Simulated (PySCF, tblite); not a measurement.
# C3H9NSeSi2: geometry, infrared bands and NMR shifts

Aim: predict the infrared bands and NMR shifts of C3H9NSeSi2 (`C[Si](C)(C#N)[Se][SiH3]`).

Computed with tblite 0.8.0 and PySCF 2.14.0, with density-fitted response routines of our own, on a single molecule in the gas phase. Atoms count from 0, in the outputs and in this text.

**1. The molecule as given**

16 atoms, charge 0, multiplicity 1; geometry from: force field or distance geometry start.

Bonds of the start (Å): C0–Si1 1.85, Si1–C2 1.88, Si1–C3 1.82, C3–N4 1.16, Si1–Se5 2.28, Se5–Si6 2.29, C0–H7 1.10, C0–H8 1.11, C0–H9 1.12, C2–H10 1.10, C2–H11 1.11, C2–H12 1.12, Si6–H13 1.47, Si6–H14 1.46, Si6–H15 1.48.

**2. Geometry optimisation with GFN2-xTB**

The job: settings as JSON, then the geometry in Å.

```
{"job": {"kind": "relax", "xc": "GFN2-xTB", "basis": "xTB"}, "charge": 0, "multiplicity": 1}
C     -2.181400     0.863800    -0.812200
Si    -0.512500     0.357800    -0.196800
C     -0.718500    -0.975100     1.115100
C      0.312900     1.806600     0.536200
N      0.836200     2.717800     1.018200
Se     0.706900    -0.442700    -1.953300
Si     2.558300    -0.815100    -0.662900
H     -2.695600    -0.006400    -1.252200
H     -2.068500     1.653300    -1.580300
H     -2.798600     1.257300     0.036900
H      0.247600    -1.213800     1.572700
H     -1.153900    -1.886000     0.642900
H     -1.426700    -0.604300     1.906200
H      2.924300     0.403600     0.069800
H      3.676400    -1.201300    -1.522800
H      2.285500    -1.906500     0.302400
```

Started as:

```sh
> OMP_NUM_THREADS=1 python probes_run.py task.json out
```

The driver reads the jobs from task.json and runs them one after another.

What it wrote:

```text
step      E/eV     max force
  0    -559.18768    2.554
  1    -559.17547    6.419
  2    -559.32051    0.613
  3    -559.33760    0.383
  4    -559.35705    0.331
  5    -559.37753    0.491
  6    -559.39002    0.355
  7    -559.39642    0.156
  8    -559.39956    0.178
  9    -559.40207    0.237
 10    -559.40464    0.211
 11    -559.40724    0.120
 12    -559.40970    0.109
 13    -559.41225    0.154
 14    -559.41515    0.196
 15    -559.41839    0.168
 16    -559.42162    0.139
 17    -559.42478    0.181
 18    -559.42779    0.174
 19    -559.43022    0.156
 20    -559.43174    0.111
 21    -559.43250    0.070
 22    -559.43297    0.080
 23    -559.43347    0.095
 24    -559.43412    0.099
 25    -559.43490    0.116
 26    -559.43557    0.086
 27    -559.43597    0.044
 28    -559.43623    0.049
 29    -559.43653    0.068
 30    -559.43698    0.096
 31    -559.43755    0.091
 32    -559.43809    0.051
 33    -559.43845    0.036
 34    -559.43875    0.044
 35    -559.43910    0.054
 36    -559.43951    0.065
 37    -559.43994    0.062
 38    -559.44039    0.058
 39    -559.44093    0.080
 40    -559.44159    0.073
 41    -559.44232    0.069
 42    -559.44289    0.059
 43    -559.44322    0.044
 44    -559.44344    0.042
 45    -559.44360    0.043
 46    -559.44373    0.032
 47    -559.44384    0.022
 48    -559.44392    0.026
 49    -559.44399    0.026
 50    -559.44405    0.024
 51    -559.44409    0.017
 52    -559.44411    0.012
 53    -559.44413    0.014
 54    -559.44416    0.015
 55    -559.44420    0.023
 56    -559.44425    0.021
 57    -559.44427    0.011
 58    -559.44429    0.007
```

Step by step: (not every step is listed) (the energy doesn't fall at every step)

```tsv
step	energy from step 0 (eV)	largest force (eV/Å)
0	0.0000	2.5539
1	0.0122	6.4194
2	-0.1328	0.6128
3	-0.1499	0.3828
4	-0.1694	0.3312
5	-0.1898	0.4905
6	-0.2023	0.3547
7	-0.2087	0.1556
8	-0.2119	0.1776
12	-0.2220	0.1087
16	-0.2339	0.1389
20	-0.2441	0.1113
24	-0.2464	0.0988
28	-0.2486	0.0485
32	-0.2504	0.0512
36	-0.2518	0.0654
40	-0.2539	0.0729
44	-0.2558	0.0420
48	-0.2562	0.0259
52	-0.2564	0.0123
53	-0.2564	0.0141
54	-0.2565	0.0153
55	-0.2565	0.0228
56	-0.2566	0.0205
57	-0.2566	0.0108
58	-0.2566	0.0070
```

Close pairs (by a distance rule), those that changed most:

```tsv
bond	before (Å)	after (Å)	change (Å)
Si1–C3	1.821	1.879	+0.057
C0–Si1	1.849	1.898	+0.049
Si1–Se5	2.283	2.323	+0.039
C2–H12	1.125	1.085	-0.039
C0–H9	1.121	1.086	-0.035
C2–H11	1.115	1.086	-0.028
Si1–C2	1.882	1.904	+0.022
Si6–H15	1.482	1.461	-0.021
```

The end geometry stands in the next job.

**3. Harmonic vibrations with GFN2-xTB**

The job: settings as JSON, then the geometry in Å.

```
{"job": {"kind": "ir", "xc": "GFN2-xTB", "basis": "xTB"}, "charge": 0, "multiplicity": 1}
C     -2.232814     0.901780    -0.911651
Si    -0.606466     0.332094    -0.115395
C     -0.788241    -0.973499     1.258466
C      0.253801     1.816735     0.649321
N      0.811694     2.707500     1.103836
Se     0.763805    -0.439281    -1.824717
Si     2.720625    -0.848456    -0.722241
H     -2.732594     0.064642    -1.390782
H     -2.045569     1.653258    -1.673619
H     -2.907844     1.325740    -0.174720
H      0.166803    -1.176986     1.735481
H     -1.159875    -1.908171     0.847761
H     -1.481246    -0.644651     2.026497
H      3.058467     0.339429     0.049876
H      3.664376    -1.140514    -1.788304
H      2.507479    -2.000676     0.150212
```

What it wrote:

```text
mode    cm-1     km/mol
  1      17.9      4.23
  2      63.1      3.19
  3      69.7      3.91
  4      84.7      0.93
  5      87.2      1.31
  6      98.9      0.18
  7     102.6      3.78
  8     140.1      5.70
  9     148.3      6.73
 10     167.3      3.36
 11     287.6     20.98
 12     328.8      6.47
 13     344.7     64.59
 14     362.1     23.82
 15     518.2     36.15
 16     533.0     27.97
 17     576.0     39.02
 18     697.8     35.24
 19     745.1    365.73
 20     757.2    312.79
 21     759.5     99.48
 22     774.0    126.80
 23     794.0      3.69
 24     822.5    160.11
 25     839.5    216.34
 26     849.8    163.81
 27    1359.7     25.05
 28    1361.4      7.93
 29    1458.9      1.15
 30    1462.6      0.33
 31    1466.8      2.30
 32    1469.7      0.70
 33    2277.6    231.44
 34    2318.4    174.84
 35    2345.3     36.65
 36    2348.2    214.97
 37    3032.3     23.47
 38    3035.4      6.87
 39    3039.3     17.24
 40    3040.2      3.14
 41    3043.7      4.92
 42    3047.6     35.71
```

Which atoms move in the most intense modes:

```tsv
cm⁻¹	km/mol	atoms
745	365.7	H14 48 %, H13 42 %
757	312.8	H14 36 %, H15 30 %, H13 16 %
822	160.1	Si1 25 %, H10 21 %, H8 18 %, C0 12 %
840	216.3	H9 26 %, H8 18 %, H12 17 %, C0 11 %
850	163.8	H7 23 %, H11 20 %, Si1 13 %
2278	231.4	H15 97 %
2318	174.8	H13 95 %
2348	215.0	H14 93 %
```

**4. NMR shieldings: PBE0/pcSseg-1**

Settings changed since step 3:

```diff
@@ -1,2 +1,2 @@
-{"job": {"kind": "ir", "xc": "GFN2-xTB", "basis": "xTB"}, "charge": 0, "multiplicity": 1}
+{"job": {"kind": "nmr", "xc": "PBE0", "basis": "pcSseg-1"}, "charge": 0, "multiplicity": 1}
 C     -2.232814     0.901780    -0.911651
```

Level: GIAO PBE0/pcSseg-1 NMR shielding, non-relativistic, gas phase.

What it wrote:

```text
coarse grid: 63064 points
cycle   1  E = -3153.9804118345  dE = -6.263e-01  |g| = 8.185e-01  |ddm| = 3.800e+00
cycle   2  E = -3153.8863924002  dE =  9.402e-02  |g| = 8.966e-01  |ddm| = 9.972e-01
cycle   3  E = -3154.0117689532  dE = -1.254e-01  |g| = 4.697e-01  |ddm| = 7.932e-01
cycle   4  E = -3154.0575530520  dE = -4.578e-02  |g| = 7.916e-02  |ddm| = 2.751e-01
cycle   5  E = -3154.0589210294  dE = -1.368e-03  |g| = 1.695e-02  |ddm| = 6.938e-02
cycle   6  E = -3154.0589888791  dE = -6.785e-05  |g| = 2.506e-03  |ddm| = 1.741e-02
cycle   7  E = -3154.0589903163  dE = -1.437e-06  |g| = 1.067e-03  |ddm| = 3.830e-03
final grid: 129896 points
cycle   8  E = -3154.0589284865  dE =  2.114e-08  |g| = 1.211e-03  |ddm| = 2.859e-03
cycle   9  E = -3154.0589282774  dE =  2.091e-07  |g| = 1.529e-03  |ddm| = 2.983e-03
cycle  10  E = -3154.0589288339  dE = -5.565e-07  |g| = 2.776e-04  |ddm| = 1.641e-03
cycle  11  E = -3154.0589288507  dE = -1.683e-08  |g| = 4.186e-05  |ddm| = 1.828e-04
cycle  12  E = -3154.0589288512  dE = -4.861e-10  |g| = 4.753e-06  |ddm| = 5.024e-05
converged SCF energy = -3154.0589288512

GIAO shielding tensors (ppm)
atom      isotropic    diamagn.    paramagn.     s11        s22        s33       span
  0 C      184.048     253.752     -69.703    176.871    180.239    195.035     18.165
  1 Si     350.225     880.027    -529.802    293.877    375.605    381.193     87.316
  2 C      182.216     256.015     -73.799    170.438    183.309    192.900     22.462
  3 C       61.159     265.115    -203.955    -55.963    -50.876    290.317    346.280
  4 N      -91.881     338.932    -430.814   -285.763   -270.034    280.153    565.916
  5 Se    2290.605    3005.594    -714.989   2134.813   2174.603   2562.400    427.587
  6 Si     412.793     880.233    -467.439    380.214    404.582    453.585     73.371
  7 H       31.151      30.032       1.120     26.547     29.130     37.777     11.230
  8 H       30.859      29.445       1.414     26.077     29.061     37.440     11.363
  9 H       31.063      29.017       2.046     26.200     27.875     39.114     12.914
 10 H       30.784      32.745      -1.962     25.870     29.992     36.488     10.618
 11 H       31.283      31.457      -0.174     26.985     29.080     37.785     10.799
 12 H       31.144      30.492       0.652     26.415     27.923     39.094     12.679
 13 H       26.709      29.910      -3.201     22.177     25.517     32.434     10.257
 14 H       27.068      28.710      -1.642     22.595     24.489     34.122     11.528
 15 H       26.945      29.730      -2.785     22.189     25.212     33.434     11.244
```

Run time: 56 s. Hardware: 1 thread of Arm Neoverse N1, shared host; peak memory 0.97 GiB.

Shifts follow as δ = σ(reference) − σ, with reference shieldings (ppm) from runs at the same level and on the same kind of geometry: ¹H TMS 31.72, ¹³C TMS 186.9, ²⁹Si TMS 349.2, ¹⁵N NH3 267.7, ⁷⁷Se Me2Se 1758. The references are single molecules in the gas phase, so shifts against H2O, NH3, PH3, H3PO4 or CFCl3 are not on the usual liquid scales and can be off by tens of ppm. Atoms listed in one row are averaged.

```tsv
atoms	environment	σ (ppm)	δ (ppm)
C3	nitrile carbon	61.2	125.8
C0, C2	methyl carbon bonded to Si	183.1	3.8
H13, H14, H15	hydrogen on a silicon bonded to Se	26.91	4.81
H7, H8, H9, H10, H11, H12	hydrogen on a methyl carbon bonded to Si	31.05	0.67
Si1	silicon bonded to 3 C, Se	350.2	-1.1
Si6	silicon bonded to Se, 3 H	412.8	-63.6
N4	nitrile nitrogen	-91.9	359.6
Se5	selenium bonded to 2 Si	2291	-532
```

The run also stored atomic charges by several schemes (e):

```tsv
atoms	Mulliken	IAO	Hirshfeld	ESP fit
C0, C2	-0.61	-0.71	-0.20	-0.55
Si1	0.98	0.93	0.40	0.57
C3	-0.21	-0.16	-0.04	0.14
N4	-0.21	-0.20	-0.20	-0.39
Se5	-0.62	-0.34	-0.14	-0.32
Si6	0.50	0.50	0.28	0.24
```

Mayer bond orders: C0–Si1 1.01, Si1–C2 0.98, Si1–C3 0.78, C3–N4 2.92, Si1–Se5 0.96, Se5–Si6 0.90.

**5. Summary of results**

| quantity | value |
| --- | --- |
| strongest single infrared mode (GFN2-xTB) | 745 cm⁻¹, 366 km/mol |
| zero-point energy (GFN2-xTB) | 67.3 kcal/mol |
| ¹³C shifts against TMS (PBE0/pcSseg-1, means over atoms taken as alike) | 125.8, 3.8 ppm |
| ¹H shifts against TMS (PBE0/pcSseg-1, means over atoms taken as alike) | 4.81, 0.67 ppm |
| ²⁹Si shifts against TMS (PBE0/pcSseg-1) | -1.1, -63.6 ppm |
| ¹⁵N shifts against NH3 (PBE0/pcSseg-1) | 359.6 ppm |
| ⁷⁷Se shifts against Me2Se (PBE0/pcSseg-1) | -532 ppm |

Over 58 steps the energy fell by 0.257 eV; of the close pairs, Si1–C3 changed most, 1.821 to 1.879 Å. No mode is imaginary among the 42: a minimum at this level. The strongest single mode, at 745 cm⁻¹, moves mainly H14 and H13. GFN2-xTB is a fitted tight-binding method: band positions and strengths are rough. Its intensities can rank the bands wrongly. The most deshielded carbon is C3 (nitrile carbon), at 125.8 ppm: this is the usual window of a C≡N carbon, which has no attached hydrogen. At PBE0/pcSseg-1: Shielding is most anisotropic at N4 (span 566 ppm, paramagnetic term -431 ppm). Spin-orbit coupling is left out, which matters for shieldings and couplings at and beside the heavy atoms.
